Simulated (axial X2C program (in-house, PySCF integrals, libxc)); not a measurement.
# A two-component session on AtC⁻: properties at the nuclei

Aim: properties at the nuclei of AtC⁻, with spin–orbit coupling in the Hamiltonian from the start.

Computed with an in-house X2C program for linear molecules on PySCF integrals. Level: two-component X2C with atomic mean-field terms, At dyall-acv3z, C dyall-av3z.

All values are calculated.

### Step 1. The job

task.json

```json
{"zs": [85, 6], "q": -1, "bas": ["dyall-acv3z", "dyall-av3z"], "r0": 2.22, "levels": ["PBE0", "HF", "LDA", "BP86", "r2SCAN"], "nst": 3}
```

Keys: zs atomic numbers; q charge; bas basis sets; r0 starting distance in Å; levels methods (HF also brings MP2); nst determinants followed.

Launch:

```bash
$ python soeom.py task.json out
```

Nuclei are Gaussian, cores are contracted, and the Gaunt term is on.

### Step 2. Expectation values, lowest determinant

R = 2.367 Å. State: Ω = 1 (excess of +ω over −ω: ω = -1/2, ω = 3/2).

Output of the PBE0 run:

```text
two-component X2C + atomic mean field  PBE0
basis functions 222  fitting functions 1206  grid points 5081
iter        total energy     max residual
   1     -22922.688564476     3.30e-05
   2     -22922.688564476     2.15e-06
converged
one-electron -31504.50274517  Coulomb 8917.34052090  exact exchange -105.00946270  xc functional -321.56264238  nuclear repulsion 114.01790349  atomic mean-field constant -22.97213863
```

The highest occupied spinor is 54% C p, 31% At p, 8% At d.

```tsv
level	Eeff magnitude (GV/cm)	Ws magnitude At (kHz)	A∥/gI At (MHz)	qzz At (a.u.)	A∥/gI C (MHz)	qzz C (a.u.)
PBE0	6.29	6.85	-320	10.67	-39.8	0.54
HF	18.5	23.4	-508	9.06	0.543	0.73
LDA	10.1	11.9	-413	10.72	-34.1	0.48
BP86	4.76	4.72	-288	10.60	-37	0.48
r2SCAN	1	0.0432	-176	10.71	-30.6	0.55
```

Eeff is the effective electric field on the electron dipole moment in this Ω state and Ws the scalar–pseudoscalar constant (defined with the proton number Z and per Ω); A∥ is the parallel hyperfine constant, which follows by multiplying with the nuclear g factor gI = μI/(I μN); qzz is the electric field gradient, eQq0 = 234.96 MHz × Q/barn × qzz. The operators were transformed with the bare-nucleus X2C matrices.

### Step 3. Expectation values, a higher determinant

R = 2.367 Å. State: Ω = 0 (closed shell), 1.01 eV above the lowest in the PBE0 search for states (made at or near this distance, with looser thresholds).

Output of the PBE0 run:

```text
two-component X2C + atomic mean field  PBE0
basis functions 222  fitting functions 1206  grid points 5081
iter        total energy     max residual
   1     -22922.651538708     5.42e-05
   2     -22922.651538708     1.61e-05
   3     -22922.651538709     4.48e-06
converged
one-electron -31503.79164068  Coulomb 8916.59295018  exact exchange -104.98654799  xc functional -321.51206509  nuclear repulsion 114.01790349  atomic mean-field constant -22.97213863
```

The highest occupied spinor is 82% C p, 9% At d, 5% At p.

```tsv
level	qzz At (a.u.)	qzz C (a.u.)
PBE0	9.83	0.46
HF	8.66	0.63
LDA	9.37	0.41
BP86	9.19	0.41
r2SCAN	9.44	0.43
```

### Step 4. Expectation values, a higher determinant

R = 2.367 Å. State: Ω = 2 (excess of +ω over −ω: ω = 1/2, ω = 3/2), 1.12 eV above the lowest in the PBE0 search for states (made at or near this distance, with looser thresholds).

Output of the PBE0 run:

```text
two-component X2C + atomic mean field  PBE0
basis functions 222  fitting functions 1206  grid points 5081
iter        total energy     max residual
   1     -22922.647255961     5.61e-05
   2     -22922.647255962     1.63e-05
   3     -22922.647255963     1.08e-05
   4     -22922.647255963     9.06e-06
converged
one-electron -31503.82465651  Coulomb 8916.63188644  exact exchange -104.98776036  xc functional -321.51249039  nuclear repulsion 114.01790349  atomic mean-field constant -22.97213863
```

The highest occupied spinor is 70% C p, 15% At p, 10% At d.

```tsv
level	Eeff magnitude (GV/cm)	Ws magnitude At (kHz)	A∥/gI At (MHz)	qzz At (a.u.)	A∥/gI C (MHz)	qzz C (a.u.)
PBE0	4.59	3.06	226	10.13	117	0.45
HF	14.7	9.68	194	8.43	121	0.58
LDA	4.89	3.25	314	9.84	113	0.40
BP86	4.66	3.11	296	9.62	112	0.40
r2SCAN	5.1	3.4	290	9.84	111	0.42
```

### Step 5. Summary of results

| quantity | value |
| --- | --- |
| lowest determinant | Ω = 1 (excess of +ω over −ω: ω = -1/2, ω = 3/2) |
| Eeff magnitude (GV/cm), PBE0 | 6.29 |
| Ws magnitude At (kHz), PBE0 | 6.85 |
| A∥/gI At (MHz), PBE0 | -320 |
| qzz At (a.u.), PBE0 | 10.67 |
| higher determinant | Ω = 0 (closed shell) |
| qzz At (a.u.), PBE0, higher determinant | 9.83 |
| qzz C (a.u.), PBE0, higher determinant | 0.46 |
| higher determinant | Ω = 2 (excess of +ω over −ω: ω = 1/2, ω = 3/2) |
| Eeff magnitude (GV/cm), PBE0, higher determinant | 4.59 |
| Ws magnitude At (kHz), PBE0, higher determinant | 3.06 |
| A∥/gI At (MHz), PBE0, higher determinant | 226 |
| qzz At (a.u.), PBE0, higher determinant | 10.13 |

What this shows: In the first state, the effective field runs from 1 to 18.5 GV/cm over the mean-field levels, so the levels don't agree on it. The expectation values come from single determinants, which for open shells can mix terms of unlike spin or miss the lowest Ω, so a determinant need not be a state. Eeff is the effective electric field on the electron dipole moment in this Ω state and Ws the scalar–pseudoscalar constant (defined with the proton number Z and per Ω); A∥ is the parallel hyperfine constant, which follows by multiplying with the nuclear g factor gI = μI/(I μN); qzz is the electric field gradient, eQq0 = 234.96 MHz × Q/barn × qzz. The operators were transformed with the bare-nucleus X2C matrices.

Run times: 3 timed runs behind this (inputs of 2 atoms) needed 5.4 to 8.5 s of wall time each, on one thread of Arm Neoverse N1. The hosts were shared, so the times are rough.
